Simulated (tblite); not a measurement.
# CH6ClGe2: the cost of one run

Computed with tblite 0.8.0 and PySCF 2.14.0; each step states its level. No surroundings beyond the atoms listed, unless a continuum is named. Atoms count from 0, parts from 1.

## (1) The system as given

10 atoms, charge 0, multiplicity 2; geometry: distance geometry start.

## (2) Geometry optimisation with GFN2-xTB

Job settings and geometry (Å):

```
{"job": {"kind": "relax", "xc": "GFN2-xTB", "basis": "xTB"}, "charge": 0, "multiplicity": 2}
Ge    -0.421784    -0.641274     0.380049
C     -1.716252     0.540367    -0.376352
Ge     1.835242    -0.231065    -0.021826
Cl    -0.958697    -1.712617     2.102304
H     -1.277983     1.596967    -0.365946
H     -2.682395     0.539972     0.117758
H     -1.806525     0.304992    -1.443215
H      2.705149    -0.621776     1.191890
H      2.257046    -1.040509    -1.282142
H      2.054214     1.285161    -0.315636
```

With the program's defaults for keys left out, this is: GFN2-xTB geometry optimisation, gas phase.

Started as:

```console
> OMP_NUM_THREADS=1 python cluster_run.py task.json out
```

One launch serves the whole session: the jobs run in the order shown.

Q: Estimate the wall time of this first job on 1 thread of Intel Xeon Platinum 8375C at 2.90GHz, shared host.

About 1.9 s.
